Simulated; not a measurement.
I need a single point in a Gaussian basis of CH3AsOS, SMILES O[As]1CS1. Use the program through its Python package. Use: r2scan0, cc-pVDZ basis, multiplicity 1.

| atom | x (Å) | y (Å) | z (Å) |
| --- | --- | --- | --- |
| O | -1.0388 | 1.2519 | -0.1624 |
| As | -0.1196 | 0.3834 | 1.0936 |
| C | 0.7071 | -0.7221 | -0.2453 |
| S | -0.6447 | -1.6579 | 0.1846 |
| H | -1.2641 | 2.1723 | 0.2195 |
| H | 0.7186 | -0.2965 | -1.2632 |
| H | 1.7028 | -1.1991 | 0.1275 |

`run_energy.py`:
```python
"""Single point of CH3AsOS in a Gaussian basis."""

import warnings

import dft as az

BASIS_SET = "cc-pVDZ"
XC = "r2scan0"

GEOMETRY = """
O    -1.03880    1.25190   -0.16240
As   -0.11960    0.38340    1.09360
C     0.70710   -0.72210   -0.24530
S    -0.64470   -1.65790    0.18460
H    -1.26410    2.17230    0.21950
H     0.71860   -0.29650   -1.26320
H     1.70280   -1.19910    0.12750
"""

warnings.simplefilter("ignore", az.DeckWarning)

ch3asos = az.Crystal.molecule()
for line in GEOMETRY.strip().splitlines():
    symbol, *xyz = line.split()
    ch3asos = ch3asos.atom(symbol, [float(v) for v in xyz])

calc = ch3asos.calculation()
calc = calc.basis(gaussian=BASIS_SET)
calc = calc.functional(XC)
print(calc.to_yaml())
rep = calc.session().plan(threads=1).execute().report

print(f"E = {rep['free_energy_ev']:.6f} eV = {rep['free_energy_ev'] / 27.211386246:.7f} Ha")
print("converged:", rep["converged"], " doubts:", rep["published_state_doubts"] or "none")

field = rep["mean_field"]
print("<S^2> =", round(abs(field["state"]["spin_squared"]), 4), " all-electron relativity setting:", field["relativity"])
print("passes:", field["passes"])
if "symmetry" in field:
    print("occupied orbitals by irrep:", field["symmetry"]["occupied"])
```

`python run_energy.py` gives:
```text
crystal:
  periodic: [false, false, false]
  atoms:
    - { symbol: O, position_ang: [-1.0388, 1.2519, -0.1624] }
    - { symbol: As, position_ang: [-0.1196, 0.3834, 1.0936] }
    - { symbol: C, position_ang: [0.7071, -0.7221, -0.2453] }
    - { symbol: S, position_ang: [-0.6447, -1.6579, 0.1846] }
    - { symbol: H, position_ang: [-1.2641, 2.1723, 0.2195] }
    - { symbol: H, position_ang: [0.7186, -0.2965, -1.2632] }
    - { symbol: H, position_ang: [1.7028, -1.1991, 0.1275] }
basis:
  gaussian:
    orbitals: cc-pVDZ
hamiltonian:
  xc: r2scan0

E = -74805.045219 eV = -2749.0347071 Ha
converged: True  doubts: none
<S^2> = 0.0  all-electron relativity setting: none
passes: {'evaluations': 16, 'products': 14}
occupied orbitals by irrep: [{'A': 33}, {'A': 33}]
```

Notes:
- Total energies depend on the basis set; only differences at equal settings carry meaning.
- The geometry is a force-field or estimated start, not a minimum of this method, and the basis set is short of its limit.
- The whole script took 7.7 s on 1 thread of Arm Neoverse V1, with other jobs on the host, peak memory 0.26 GiB.

(Lines on the test bed's own set-up are left out of the output.)
